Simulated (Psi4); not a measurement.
# HI (hydrogen iodide): M06-L/def2-TZVPD (core potential, sweep point 4)

What is the vertical ionisation energy of HI (hydrogen iodide) at M06-L/def2-TZVPD (core potential, sweep point 4)? 

The calculation is run with Psi4 1.11.

### Step 1. The structure to begin with

HI has 2 atoms, charge 0, and is taken as a singlet. SMILES: `I`. The shape is that of a PBE0-D4/def2-TZVP optimisation.

Bond lengths: I1–H2 1.610 Å.

### Step 2. The energy at M06-L/def2-TZVPD (core potential, sweep point 4)

The input, calc.inp:

```
memory 1.6 GB

molecule m {
  0 1
  I     -0.683900     0.245800    -0.346200
  H      0.683900    -0.245800     0.346200
  symmetry c1
}

set basis def2-TZVPD
set puream true
set scf_type pk
set dft_radial_points 99
set dft_spherical_points 590

e, wfn = energy('m06-l', return_wfn=True)
```

Launch:

```sh
psi4 -i calc.inp -o calc.out -n 1
```

calc.out:

```text
[...]
    !!!  WARNING: ECP capability is in beta. Please check occupations closely.  !!!
[...]
  Running in c1 symmetry.
[...]
  Nuclear repulsion =    8.217251164594737
[...]
  Multiplicity = 1
[...]
  Nalpha       = 13
  Nbeta        = 13
[...]
    Number of basis functions: 68
[...]
   @RKS iter   1:  -298.01064060606012   -1.72658e+00   1.52555e-02 DIIS/ADIIS
[...]
   @RKS iter   9:  -298.47715637078960   -5.66433e-09   8.55538e-07 DIIS
[...]
    Orbital Energies [Eh]
    ---------------------
    Doubly Occupied:
       1A     -6.765389     2A     -4.803313     3A     -4.790285
       4A     -4.790285     5A     -1.875774     6A     -1.872220
       7A     -1.872220     8A     -1.861869     9A     -1.861869
      10A     -0.665500    11A     -0.381926    12A     -0.246283
      13A     -0.246283
[...]
  @RKS Final Energy:  -298.47715637078960
   => Energetics <=
    Nuclear Repulsion Energy =              8.2172511645947370
    One-Electron Energy =                -534.6721695541325516
    Two-Electron Energy =                 250.7248441616174546
    DFT Exchange-Correlation Energy =     -22.7470821428692176
    Empirical Dispersion Energy =           0.0000000000000000
    VV10 Nonlocal Energy =                  0.0000000000000000
    Total Energy =                       -298.4771563707896007
[...]
 Multipole Moments:
 ------------------------------------------------------------------------------------
     Multipole            Electronic (a.u.)      Nuclear  (a.u.)        Total (a.u.)
 ------------------------------------------------------------------------------------
 L = 1.  Multiply by 2.5417464519 to convert [e a0] to [Debye]
 Dipole X            :          0.0000067           -0.0000000            0.0000067
 Dipole Y            :          0.0000046           -0.0000000            0.0000046
 Dipole Z            :         -2.2830653            2.4191337            0.1360685
 Magnitude           :                                                    0.1360685
[...]
```

Run time: 4.8 s. Hardware: 1 thread of Intel Xeon 6975P-C (Granite Rapids), shared host; peak memory 0.75 GiB.

### Step 3. The doublet cation at the same level

The input, input.in:

```
memory 1.6 GB

molecule system {
  1 2
  I     -0.683900     0.245800    -0.346200
  H      0.683900    -0.245800     0.346200
  symmetry c1
}

set globals {
  reference uks
  puream true
  scf_type pk
  dft_radial_points 99
  dft_spherical_points 590
  maxiter 100
}

result, w = energy('m06-l/def2-TZVPD', return_wfn=True)
print_variables()
```

Launch:

```sh
psi4 -n 1 input.in input.out
```

input.out:

```text
[...]
    !!!  WARNING: ECP capability is in beta. Please check occupations closely.  !!!
[...]
  Running in c1 symmetry.
[...]
  Nuclear repulsion =    8.217251164594737
[...]
  Multiplicity = 2
[...]
  Nalpha       = 13
  Nbeta        = 12
[...]
    Number of basis functions: 68
[...]
   @UKS iter   1:  -297.85494643302690   -1.57088e+00   1.19470e-02 DIIS/ADIIS
[...]
   @UKS iter   8:  -298.09878860533701   -1.99771e-08   5.37774e-07 DIIS
[...]
   @S^2 Observed:                7.534355666E-01
[...]
    Orbital Energies [Eh]
    ---------------------
    Alpha Occupied:
       1A     -7.104176     2A     -5.142561     3A     -5.135854
       4A     -5.121640     5A     -2.217664     6A     -2.217408
       7A     -2.205932     8A     -2.199843     9A     -2.197540
      10A     -0.991448    11A     -0.672264    12A     -0.584146
      13A     -0.539887
    Alpha Virtual:
      14A     -0.307636    15A     -0.163156    16A     -0.143578
      17A     -0.129577    18A     -0.122468    19A     -0.122104
      20A     -0.121764    21A     -0.121143    22A     -0.106132
      23A     -0.031766    24A      0.019635    25A      0.029970
[...]
  @UKS Final Energy:  -298.09878860533701
   => Energetics <=
    Nuclear Repulsion Energy =              8.2172511645947370
    One-Electron Energy =                -526.1676658130468240
    Two-Electron Energy =                 242.3419469694987924
    DFT Exchange-Correlation Energy =     -22.4903209263836565
    Empirical Dispersion Energy =           0.0000000000000000
    VV10 Nonlocal Energy =                  0.0000000000000000
    Total Energy =                       -298.0987886053370062
[...]
 Multipole Moments:
 ------------------------------------------------------------------------------------
     Multipole            Electronic (a.u.)      Nuclear  (a.u.)        Total (a.u.)
 ------------------------------------------------------------------------------------
 L = 1.  Multiply by 2.5417464519 to convert [e a0] to [Debye]
 Dipole X            :          0.0000465           -0.0000000            0.0000465
 Dipole Y            :          0.0000301           -0.0000000            0.0000301
 Dipole Z            :         -2.0590342            2.4191337            0.3600995
 Magnitude           :                                                    0.3600995
[...]
```

Wall time 5.7 s (1 thread of Intel Xeon 6975P-C (Granite Rapids), shared host); peak memory 0.75 GiB.

### Step 4. Summary of results

Level: M06-L/def2-TZVPD (core potential, sweep point 4).

| quantity | value |
| --- | --- |
| singlet HI: total energy | -298.47716 Eh |
| singlet HI: dipole moment | 0.35 D |
| singlet HI: HOMO energy | -6.70 eV |
| singlet HI: LUMO energy | -1.20 eV |
| singlet HI: HOMO–LUMO gap | 5.50 eV |
| doublet cation: total energy | -298.09879 Eh |
| doublet cation: HOMO energy (highest over α and β) | -14.37 eV |
| doublet cation: LUMO energy (lowest over α and β) | -13.99 eV |
| doublet cation: ⟨S²⟩ | 0.753 |
| vertical ionisation energy (to the doublet cation) | 10.296 eV |

What this shows: Removing an electron at fixed nuclei costs 10.30 eV (993 kJ/mol). −ε(HOMO) before ionisation, 6.70 eV, is 3.59 eV below this ionisation energy.
